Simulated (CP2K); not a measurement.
# PBE/TZV2P-MOLOPT-PBE-GTH (core potential) run of CH5BN2 (SMILES B1NCN1)

Aim: the energy change on altering one bond length of CH5BN2 at PBE/TZV2P-MOLOPT-PBE-GTH (core potential), from 2 runs. 

Program for the calculation: CP2K 2026.2.

## Step 1: The system as given

CH5BN2: 9 atoms, total charge 0, spin state singlet. SMILES: `B1NCN1`. The coordinates come from a PBE0-D4/def2-TZVP relaxation.

Bond lengths: B1–N2 1.430 Å, N2–C3 1.458 Å, B1–N4 1.430 Å, C3–N4 1.458 Å, B1–H5 1.191 Å, N2–H6 1.003 Å, C3–H7 1.097 Å, C3–H8 1.097 Å, N4–H9 1.003 Å. Some angles: B1–N2–C3 88.7°, N2–B1–N4 92.5°, N2–C3–N4 90.2°, B1–N4–C3 88.7°, B1–N2–H6 135.4°, C3–N2–H6 124.3°, N2–B1–H5 133.7°, N4–B1–H5 133.8°, N2–C3–H7 113.7°, N2–C3–H8 114.4°.

## Step 2: The energy at PBE/TZV2P-MOLOPT-PBE-GTH (core potential)

Input file molecule.xyz:

```xyz
9

B     -0.538100     0.903800    -0.424200
N      0.763900     0.350100    -0.630900
C      0.430100    -0.702400     0.322000
N     -0.891500    -0.116200     0.513500
H     -1.109600     1.851900    -0.864600
H      1.686500     0.722000    -0.761500
H      0.420000    -1.707100    -0.117100
H      1.046900    -0.704100     1.228600
H     -1.719800    -0.644400     0.717000
```

Input file mol.inp:

```
&GLOBAL
    PROJECT_NAME mol
    RUN_TYPE ENERGY
    PRINT_LEVEL MEDIUM
&END GLOBAL

&FORCE_EVAL
    METHOD Quickstep
    &DFT
        BASIS_SET_FILE_NAME BASIS_MOLOPT_UZH
        POTENTIAL_FILE_NAME POTENTIAL_UZH
        &QS
            METHOD GPW
            EPS_DEFAULT 1.0E-10
        &END QS
        &MGRID
            CUTOFF 400
            REL_CUTOFF 50
            NGRIDS 4
        &END MGRID
        &POISSON
            PERIODIC NONE
            POISSON_SOLVER MULTIPOLE
        &END POISSON
        &SCF
            SCF_GUESS ATOMIC
            EPS_SCF 1.0E-06
            MAX_SCF 80
            ADDED_MOS 10
            &DIAGONALIZATION
                ALGORITHM STANDARD
            &END DIAGONALIZATION
            &MIXING
                METHOD BROYDEN_MIXING
                ALPHA 0.3
                NBUFFER 8
            &END MIXING
        &END SCF
        &XC
            &XC_FUNCTIONAL PBE
            &END XC_FUNCTIONAL
        &END XC
        &PRINT
            &MOMENTS
                PERIODIC F
                REFERENCE COM
                MAX_MOMENT 1
            &END MOMENTS
            &MO ON
                ENERGIES T
                OCCUPATION_NUMBERS T
                NDIGITS 6
                &EACH
                    QS_SCF 0
                &END EACH
                ADD_LAST NUMERIC
            &END MO
            &HIRSHFELD OFF
            &END HIRSHFELD
        &END PRINT
    &END DFT
    &SUBSYS
        &CELL
            ABC 10.4 10.6 9.1
            PERIODIC NONE
        &END CELL
        &TOPOLOGY
            COORD_FILE_NAME molecule.xyz
            COORD_FILE_FORMAT XYZ
            &CENTER_COORDINATES
            &END CENTER_COORDINATES
        &END TOPOLOGY
        &KIND B
            BASIS_SET TZV2P-MOLOPT-PBE-GTH-q3
            POTENTIAL GTH-PBE-q3
        &END KIND
        &KIND N
            BASIS_SET TZV2P-MOLOPT-PBE-GTH-q5
            POTENTIAL GTH-PBE-q5
        &END KIND
        &KIND C
            BASIS_SET TZV2P-MOLOPT-PBE-GTH-q4
            POTENTIAL GTH-PBE-q4
        &END KIND
        &KIND H
            BASIS_SET TZV2P-MOLOPT-PBE-GTH-q1
            POTENTIAL GTH-PBE-q1
        &END KIND
    &END SUBSYS
&END FORCE_EVAL
```

Run with:

```
$ OMP_NUM_THREADS=1 cp2k.psmp -i mol.inp > mol.out 2>&1
```

What it wrote:

```text
CP2K| version string:                                       CP2K version 2026.2
 CP2K| Input file name                                                   mol.inp

 GLOBAL| Basis set file name                                    BASIS_MOLOPT_UZH
 GLOBAL| Potential file name                                       POTENTIAL_UZH
 GLOBAL| Coordinate file name                                       molecule.xyz
 GLOBAL| Method name                                                        CP2K
 GLOBAL| Project name                                                        mol
 GLOBAL| Run type                                                         ENERGY
 GLOBAL| FFT library                                                       FFTW3
 GLOBAL| Diagonalization library                                       ScaLAPACK
 GLOBAL| Global print level                                               MEDIUM
 GLOBAL| Total number of message passing processes                             1
 GLOBAL| Number of threads for this process                                    1
 GLOBAL| CPU model name                          Intel(R) Xeon(R) Platinum 8488C

 CELL| Volume [angstrom^3]:                                          1003.184000
 CELL| Vector a [angstrom]:      10.400     0.000     0.000   |a| =    10.400000
 CELL| Vector b [angstrom]:       0.000    10.600     0.000   |b| =    10.600000
 CELL| Vector c [angstrom]:       0.000     0.000     9.100   |c| =     9.100000
 CELL| Angle (b,c), alpha [degree]:                                    90.000000
 CELL| Angle (a,c), beta  [degree]:                                    90.000000
 CELL| Angle (a,b), gamma [degree]:                                    90.000000
 CELL| Numerically orthorhombic:                                             YES
 CELL| Periodicity                                                          NONE

 GENERATE|  Preliminary Number of Bonds generated:                             0
 GENERATE|  Achieved consistency in connectivity generation.

 PW_GRID| Information for grid number                                          1
 PW_GRID| Cutoff [a.u.]                                                     28.3
 PW_GRID| spherical cutoff:                                                   NO
 PW_GRID|   Bounds   1              0      49                Points:          50
 PW_GRID|   Bounds   2              0      49                Points:          50
 PW_GRID|   Bounds   3              0      49                Points:          50
 PW_GRID| Volume element (a.u.^3)  0.5416E-01     Volume (a.u.^3)      6769.8213
 PW_GRID| Grid span                                                    HALFSPACE

 DFT| Spin restricted Kohn-Sham (RKS) calculation                            RKS
 DFT| Multiplicity                                                             1
 DFT| Number of spin states                                                    1
 DFT| Charge                                                                   0
 DFT| Self-interaction correction (SIC)                                       NO
 DFT| Cutoffs: density                                              1.000000E-10
 DFT|          gradient                                             1.000000E-10
 DFT|          tau                                                  1.000000E-10
 DFT|          cutoff_smoothing_range                               0.000000E+00
 DFT| XC density smoothing                                                  NONE
 DFT| XC derivatives                                                          PW

 FUNCTIONAL| PBE:

 QS| Method:                                                                 GPW
 QS| Density plane wave grid type                        NON-SPHERICAL FULLSPACE
 QS| Number of grid levels:                                                    4
 QS| Density cutoff [a.u.]:                                                200.0
 QS| Multi grid cutoff [a.u.]: 1) grid level                               200.0
 QS|                           2) grid level                                66.7
 QS|                           3) grid level                                22.2
 QS|                           4) grid level                                 7.4
 QS| Grid level progression factor:                                          3.0
 QS| Relative density cutoff [a.u.]:                                        25.0
 QS| Interaction thresholds: eps_pgf_orb:                                1.0E-05
 QS|                         eps_filter_matrix:                          0.0E+00
 QS|                         eps_core_charge:                            1.0E-12
 QS|                         eps_rho_gspace:                             1.0E-10
 QS|                         eps_rho_rspace:                             1.0E-10
 QS|                         eps_gvg_rspace:                             1.0E-05
 QS|                         eps_ppl:                                    1.0E-02
 QS|                         eps_ppnl:                                   1.0E-07

 ATOMIC KIND INFORMATION

  1. Atomic kind: B                                     Number of atoms:       1

     Orbital Basis Set                                   TZV2P-MOLOPT-PBE-GTH-q3

       Number of orbital shell sets:                                           1
       Number of orbital shells:                                               9
       Number of primitive Cartesian functions:                                5
[... 148 lines left out ...]
  Step     Update method      Time    Convergence         Total energy    Change
[... 1 line left out ...]
  Decoupling Energy:                                               0.0000050516
[... 1 line left out ...]
  Decoupling Energy:                                               0.0000026242
[... 1 line left out ...]
  Decoupling Energy:                                               0.0000048950
[... 1 line left out ...]
  Decoupling Energy:                                               0.0000168042
[... 1 line left out ...]
  Decoupling Energy:                                               0.0000249473
[... 1 line left out ...]
  Decoupling Energy:                                               0.0000315085
[... 1 line left out ...]
  Decoupling Energy:                                               0.0000425328
[... 1 line left out ...]
  Decoupling Energy:                                               0.0000471811
[... 1 line left out ...]
  Decoupling Energy:                                               0.0000507607
[... 1 line left out ...]
  Decoupling Energy:                                               0.0000515176
[... 1 line left out ...]
  Decoupling Energy:                                               0.0000516400
[... 1 line left out ...]
  Decoupling Energy:                                               0.0000515370
[... 1 line left out ...]
  Decoupling Energy:                                               0.0000515535
[... 1 line left out ...]
  Decoupling Energy:                                               0.0000515660
[... 1 line left out ...]
  Decoupling Energy:                                               0.0000515727
[... 1 line left out ...]
  Decoupling Energy:                                               0.0000515685
[... 1 line left out ...]
  Decoupling Energy:                                               0.0000515645
[... 1 line left out ...]
  Decoupling Energy:                                               0.0000515629
[... 1 line left out ...]
  Decoupling Energy:                                               0.0000515600
[... 1 line left out ...]
  Decoupling Energy:                                               0.0000515577
[... 1 line left out ...]
  Decoupling Energy:                                               0.0000515560
[... 1 line left out ...]
  Decoupling Energy:                                               0.0000515555
[... 1 line left out ...]
  Decoupling Energy:                                               0.0000515554
[... 2 lines left out ...]
  *** SCF run converged in    23 steps ***

  Electronic density on regular grids:        -22.0000000000        0.0000000000
  Core density on regular grids:               21.9999999983       -0.0000000017
  Total charge density on r-space grids:       -0.0000000017
  Total charge density g-space grids:          -0.0000000017

  Overlap energy of the core charge distribution:               0.00000355872436
  Self energy of the core charge distribution:                -76.11265775444464
  Core Hamiltonian energy:                                     23.58047448430392
  Hartree energy:                                              30.87839023440674
  Exchange-correlation energy:                                 -9.73812755733512

  Total energy:                                               -31.39191703434474

 MO| EIGENVALUES AND OCCUPATION NUMBERS
 MO|
 MO|  Index      Eigenvalue [a.u.]        Eigenvalue [eV]             Occupation
 MO|      1              -0.877390             -23.874990               2.000000
 MO|      2              -0.731788             -19.912957               2.000000
 MO|      3              -0.578069             -15.730069               2.000000
[... 17 lines of this table left out ...]
 MO|     21               0.151222               4.114960               0.000000
 MO| Sum:                                                              22.000000
 MO| E(Fermi):           -0.206786 a.u.         -5.626944 eV
 MO| Band gap:            0.213671 a.u.          5.814287 eV

 !-----------------------------------------------------------------------------!
                     Mulliken Population Analysis

 #  Atom  Element  Kind  Atomic population                           Net charge
       1     B        1          2.444320                              0.555680
       2     N        2          5.446532                             -0.446532
       3     C        3          3.418420                              0.581580
[... 5 lines of this table left out ...]
       9     H        4          1.072209                             -0.072209
 # Total charge                             22.000000                 -0.000000

 !-----------------------------------------------------------------------------!

 ELECTRIC/MAGNETIC MOMENTS
  Reference Point [Bohr]              9.78660101     10.01825325      8.18130615
  Charges
    Electronic=    -22.00000000    Core=    22.00000000    Total=     0.00000000
  Dipoles are based on the traditional operator.
  Dipole moment [Debye]
    X=  0.7162071E+00 Y= -0.1189721E+01 Z=  0.5586546E+00  Total=      1.4968247

 ENERGY| Total FORCE_EVAL ( QS ) energy [hartree]            -31.391917034344743

 MEMORY| Estimated peak process memory [MiB]                                1476

 -------------------------------------------------------------------------------
 ----                             MULTIGRID INFO                            ----
 -------------------------------------------------------------------------------
 count for grid        1:          54196          cutoff [a.u.]          200.00
 count for grid        2:          31260          cutoff [a.u.]           66.67
 count for grid        3:          18703          cutoff [a.u.]           22.22
 count for grid        4:           6422          cutoff [a.u.]            7.41
 total gridlevel count  :         110581

 -------------------------------------------------------------------------------
 -                                                                             -
 -                                T I M I N G                                  -
 -                                                                             -
 -------------------------------------------------------------------------------
 SUBROUTINE                       CALLS  ASD         SELF TIME        TOTAL TIME
                                MAXIMUM       AVERAGE  MAXIMUM  AVERAGE  MAXIMUM
 CP2K                                 1  1.0    0.107    0.107   44.925   44.925
 qs_energies                          1  2.0    0.000    0.000   44.261   44.261
 scf_env_do_scf                       1  3.0    0.000    0.000   43.542   43.542
 scf_env_do_scf_inner_loop           23  4.0    0.003    0.003   43.542   43.542
 qs_ks_update_qs_env                 23  5.0    0.000    0.000   29.079   29.079
 rebuild_ks_matrix                   23  6.0    0.000    0.000   29.075   29.075
 qs_ks_build_kohn_sham_matrix        23  7.0    0.005    0.005   29.074   29.074
 qs_vxc_create                       23  8.0    0.001    0.001   21.357   21.357
 xc_vxc_pw_create                    23  9.0    0.348    0.348   21.356   21.356
 fft_wrap_pw1pw2                    419 10.1    0.011    0.011   19.002   19.002
 fft_wrap_pw1pw2_200                278 11.4    0.391    0.391   18.516   18.516
 xc_rho_set_and_dset_create          23 10.0    0.315    0.315   12.576   12.576
 xc_pw_derive                       138 11.0    0.003    0.003   11.567   11.567
 fft3d_s                            420 12.1    9.238    9.238    9.251    9.251
 gspace_mixing                       22  5.0    0.117    0.117    8.636    8.636
 -------------------------------------------------------------------------------

 -------------------------------------------------------------------------------
```

Run time: 46 s. Hardware: 1 thread of Intel Xeon Platinum 8488C (Sapphire Rapids), shared host; peak memory 1.4 GiB.

[end of part 1 of 2]
